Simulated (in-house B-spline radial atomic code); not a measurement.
# Mt⁵⁺: binding energies from hole states, part 2 of 2

How tightly is each shell of Mt⁵⁺ bound, and how much do the other electrons relax when one leaves?

Calculated with an in-house B-spline radial atomic code; Dirac-Coulomb Hartree-Fock. How tightly is each shell of Mt⁵⁺ bound, and how much do the other electrons relax when one leaves?

## 6. The 5p3/2 hole

Settings of the run:

```ini
Z = 109
electrons = 103.0
configuration = 1s2 2s2 2p6 3s2 3p6 3d10 4s2 4p6 4d10 4f14 5s2 5p-2 5p+3 5d10 5f14 6s2 6p6 6d4
hamiltonian = dirac
method = hf
spin_polarised = False
nucleus = fermi
rms_radius = 6.019619753085271
mass_number = 277
atomic_mass = 277.153525
speed_of_light = 137.035999084
```

Results of the run:

```text
{
  "status": "converged",
  "iterations": 10,
  "energy [hartree]": {"total": -43902.5653924, "kinetic": 60769.7042501, "nuclear": -119528.567606, "coulomb": 15490.8705191, "exact_exchange": -634.572555316},
  "breit [hartree]": {"gaunt": 79.59107, "retardation": -8.121399, "frequency_dependence": -2.249745},
  "qed [hartree]": {"self_energy": 74.94707, "uehling": -25.34259, "wichmann_kroll": 1.575712},
  "recoil [hartree]": 0.0434973,
  "total_with_corrections [hartree]": -43782.1217758,
  "orbitals [hartree, bohr; first row names the columns]": [
    ["name", "occ", "eps", "<r>"],
    ["1s1/2", 2.0, -6574.4933, 0.010342],
    ["2s1/2", 2.0, -1328.9881, 0.042438],
    ["2p1/2", 2.0, -1290.4326, 0.033252],
    ["2p3/2", 4.0, -948.5353, 0.046069],
    ["3s1/2", 2.0, -359.41329, 0.11201],
    ["3p1/2", 2.0, -341.25193, 0.10394],
    ["3p3/2", 4.0, -258.49817, 0.12671],
    ["3d3/2", 4.0, -230.66218, 0.1083],
    ["3d5/2", 6.0, -216.11274, 0.1146],
    ["4s1/2", 2.0, -105.20957, 0.24068],
    ["4p1/2", 2.0, -96.469888, 0.23659],
    ["4p3/2", 4.0, -72.909215, 0.2779],
    ["4d3/2", 4.0, -59.355866, 0.26961],
    ["4d5/2", 6.0, -55.414224, 0.28086],
    ["4f5/2", 6.0, -37.59673, 0.26073],
    ["4f7/2", 8.0, -36.462673, 0.26597],
    ["5s1/2", 2.0, -29.396203, 0.48112],
    ["5p1/2", 2.0, -25.586681, 0.49114],
    ["5p3/2", 3.0, -19.055348, 0.57427],
    ["5d3/2", 4.0, -13.292192, 0.60937],
    ["5d5/2", 6.0, -12.258108, 0.63515],
    ["5f5/2", 6.0, -5.4880131, 0.74509],
    ["5f7/2", 8.0, -5.2718114, 0.76297],
    ["6s1/2", 2.0, -7.6511646, 0.99492],
    ["6p1/2", 2.0, -6.1969558, 1.0572],
    ["6p3/2", 4.0, -4.742112, 1.2552],
    ["6d3/2", 1.6, -3.0359537, 1.5246],
    ["6d5/2", 2.4, -2.9122677, 1.5945]
  ],
  "sum_r [bohr^k]": {"-1": 1097.264, "1": 46.8186, "2": 41.52745},
  "energy_minus_base [hartree]": 17.8068841,
  "energy_minus_base_with_corrections [hartree]": 17.7684019
}
```

Run time: 1.8 s. Hardware: 1 thread, shared host.

Radial density 4πr²n(r) and radial functions P(r) = rR(r):

```csv
r (bohr),4πr²n,5p3/2,6d5/2
0.00132,81.54,0.0102,0.0000
0.00206,120.3,0.0222,0.0001
0.00319,160.9,0.0464,0.0004
0.00495,189.0,0.0939,0.0013
0.00768,187.4,0.1792,0.0041
0.0119,165.2,0.3104,0.0124
0.0185,173.4,0.4574,0.0352
0.0287,216.1,0.4855,0.0871
0.0445,197.2,0.1703,0.1740
0.0690,193.7,-0.4646,0.2375
0.107,211.7,-0.5933,0.1137
0.166,152.3,0.4652,-0.2239
0.258,157.1,0.8086,-0.2475
0.400,69.17,-0.9258,0.3175
0.621,60.88,-1.5077,0.3525
0.963,27.92,-0.5002,-0.5121
1.49,9.455,-0.0515,-0.9281
2.32,1.161,-0.0034,-0.4929
3.60,0.02328,-0.0002,-0.0806
5.58,1.853e-05,0.0000,-0.0024
```

On the record's full grid the radial density has clear maxima near r = 0.0062, 0.036, 0.086, 0.21 bohr.

X-ray form factor of the spherical density:

```
sinθ/λ (1/Å)  f (electrons)
           0        103.000
         0.1        100.071
         0.2         92.628
         0.3         83.411
         0.4         74.525
         0.6         60.374
         0.8         50.459
           1         43.296
         1.4         33.594
         1.8         26.721
         2.5         18.302
           4         11.581
           6          7.019
```

## 7. The 5d3/2 hole

Settings of the run:

```ini
Z = 109
electrons = 103.0
configuration = 1s2 2s2 2p6 3s2 3p6 3d10 4s2 4p6 4d10 4f14 5s2 5p6 5d-3 5d+6 5f14 6s2 6p6 6d4
hamiltonian = dirac
method = hf
spin_polarised = False
nucleus = fermi
rms_radius = 6.019619753085271
mass_number = 277
atomic_mass = 277.153525
speed_of_light = 137.035999084
```

Results of the run:

```text
{
  "status": "converged",
  "iterations": 10,
  "energy [hartree]": {"total": -43908.2814554, "kinetic": 60776.082756, "nuclear": -119543.614004, "coulomb": 15494.3783313, "exact_exchange": -635.128539005},
  "breit [hartree]": {"gaunt": 79.61526, "retardation": -8.12797, "frequency_dependence": -2.258554},
  "qed [hartree]": {"self_energy": 74.96018, "uehling": -25.34243, "wichmann_kroll": 1.575722},
  "recoil [hartree]": 0.04352562,
  "total_with_corrections [hartree]": -43787.8157142,
  "orbitals [hartree, bohr; first row names the columns]": [
    ["name", "occ", "eps", "<r>"],
    ["1s1/2", 2.0, -6574.3758, 0.010342],
    ["2s1/2", 2.0, -1328.9363, 0.042439],
    ["2p1/2", 2.0, -1290.3499, 0.033252],
    ["2p3/2", 4.0, -948.49939, 0.046068],
    ["3s1/2", 2.0, -359.37895, 0.11201],
    ["3p1/2", 2.0, -341.20454, 0.10394],
    ["3p3/2", 4.0, -258.47065, 0.1267],
    ["3d3/2", 4.0, -230.60438, 0.10831],
    ["3d5/2", 6.0, -216.07948, 0.11459],
    ["4s1/2", 2.0, -105.18143, 0.24066],
    ["4p1/2", 2.0, -96.409937, 0.23662],
    ["4p3/2", 4.0, -72.894111, 0.27762],
    ["4d3/2", 4.0, -59.281835, 0.26995],
    ["4d5/2", 6.0, -55.382358, 0.28089],
    ["4f5/2", 6.0, -37.541124, 0.26072],
    ["4f7/2", 8.0, -36.424783, 0.26601],
    ["5s1/2", 2.0, -29.456622, 0.4815],
    ["5p1/2", 2.0, -25.473616, 0.49098],
    ["5p3/2", 4.0, -19.029695, 0.57178],
    ["5d3/2", 3.0, -13.275344, 0.60853],
    ["5d5/2", 6.0, -12.320933, 0.63467],
    ["5f5/2", 6.0, -5.4031216, 0.749],
    ["5f7/2", 8.0, -5.2865733, 0.76249],
    ["6s1/2", 2.0, -7.6523034, 0.99486],
    ["6p1/2", 2.0, -6.1802948, 1.059],
    ["6p3/2", 4.0, -4.7485727, 1.2568],
    ["6d3/2", 1.6, -3.0275542, 1.5296],
    ["6d5/2", 2.4, -2.9144035, 1.5938]
  ],
  "sum_r [bohr^k]": {"-1": 1097.402, "1": 46.80523, "2": 41.51861},
  "energy_minus_base [hartree]": 12.0908211,
  "energy_minus_base_with_corrections [hartree]": 12.0744635
}
```

Run time: 1.7 s. Hardware: 1 thread, shared host.

## 8. The 5d5/2 hole

Settings of the run:

```ini
Z = 109
electrons = 103.0
configuration = 1s2 2s2 2p6 3s2 3p6 3d10 4s2 4p6 4d10 4f14 5s2 5p6 5d-4 5d+5 5f14 6s2 6p6 6d4
hamiltonian = dirac
method = hf
spin_polarised = False
nucleus = fermi
rms_radius = 6.019619753085271
mass_number = 277
atomic_mass = 277.153525
speed_of_light = 137.035999084
```

Results of the run:

```text
{
  "status": "converged",
  "iterations": 10,
  "energy [hartree]": {"total": -43909.2236259, "kinetic": 60778.9605988, "nuclear": -119549.865015, "coulomb": 15496.8888174, "exact_exchange": -635.208027276},
  "breit [hartree]": {"gaunt": 79.6278, "retardation": -8.128044, "frequency_dependence": -2.25778},
  "qed [hartree]": {"self_energy": 74.95792, "uehling": -25.34227, "wichmann_kroll": 1.575713},
  "recoil [hartree]": 0.04352132,
  "total_with_corrections [hartree]": -43788.7467793,
  "orbitals [hartree, bohr; first row names the columns]": [
    ["name", "occ", "eps", "<r>"],
    ["1s1/2", 2.0, -6574.3171, 0.010342],
    ["2s1/2", 2.0, -1328.8865, 0.042439],
    ["2p1/2", 2.0, -1290.3123, 0.033253],
    ["2p3/2", 4.0, -948.43991, 0.046069],
    ["3s1/2", 2.0, -359.34277, 0.11201],
    ["3p1/2", 2.0, -341.17376, 0.10394],
    ["3p3/2", 4.0, -258.4322, 0.1267],
    ["3d3/2", 4.0, -230.58872, 0.1083],
    ["3d5/2", 6.0, -216.03114, 0.1146],
    ["4s1/2", 2.0, -105.14955, 0.24066],
    ["4p1/2", 2.0, -96.398685, 0.23659],
    ["4p3/2", 4.0, -72.858073, 0.27764],
    ["4d3/2", 4.0, -59.285037, 0.26964],
    ["4d5/2", 6.0, -55.331593, 0.28122],
    ["4f5/2", 6.0, -37.523884, 0.26078],
    ["4f7/2", 8.0, -36.386233, 0.26602],
    ["5s1/2", 2.0, -29.44107, 0.48157],
    ["5p1/2", 2.0, -25.570718, 0.49149],
    ["5p3/2", 4.0, -18.955104, 0.57189],
    ["5d3/2", 4.0, -13.279524, 0.60983],
    ["5d5/2", 5.0, -12.298885, 0.63424],
    ["5f5/2", 6.0, -5.4705378, 0.74654],
    ["5f7/2", 8.0, -5.2226999, 0.76559],
    ["6s1/2", 2.0, -7.6480845, 0.99525],
    ["6p1/2", 2.0, -6.19289, 1.0578],
    ["6p3/2", 4.0, -4.7438407, 1.2578],
    ["6d3/2", 1.6, -3.0351028, 1.5253],
    ["6d5/2", 2.4, -2.9089534, 1.5973]
  ],
  "sum_r [bohr^k]": {"-1": 1097.459, "1": 46.79917, "2": 41.52304},
  "energy_minus_base [hartree]": 11.1486506,
  "energy_minus_base_with_corrections [hartree]": 11.1433984
}
```

Run time: 1.8 s. Hardware: 1 thread, shared host.

## 9. Results

What follows sums up all 2 parts.

| hole | ΔSCF (eV) | with Breit, QED, recoil (eV) | −ε of the parent (eV) | −ε less ΔSCF (eV) |
| --- | --- | --- | --- | --- |
| 4f5/2 | 972.19 | 972.00 | 992.31 | 20.13 |
| 4f7/2 | 941.92 | 942.31 | 961.60 | 19.68 |
| 5s | 765.39 | 762.04 | 774.66 | 9.26 |
| 5p1/2 | 659.70 | 656.57 | 668.72 | 9.02 |
| 5p3/2 | 484.55 | 483.50 | 491.70 | 7.15 |
| 5d3/2 | 329.01 | 328.56 | 335.53 | 6.52 |
| 5d5/2 | 303.37 | 303.23 | 309.42 | 6.05 |

Every ΔSCF value lies below −ε, since the other electrons relax into the hole: by 20.1 eV for 4f5/2 and 6.05 eV for 5d5/2. The spin-orbit splitting of the 4f hole is 29.68 eV with those corrections. Two partly filled shells share a symmetry and can mix in the average, which may lower the energy, in these hole states: 5d3/2; 5d5/2. Values are for the free ion, measured from the vacuum level.
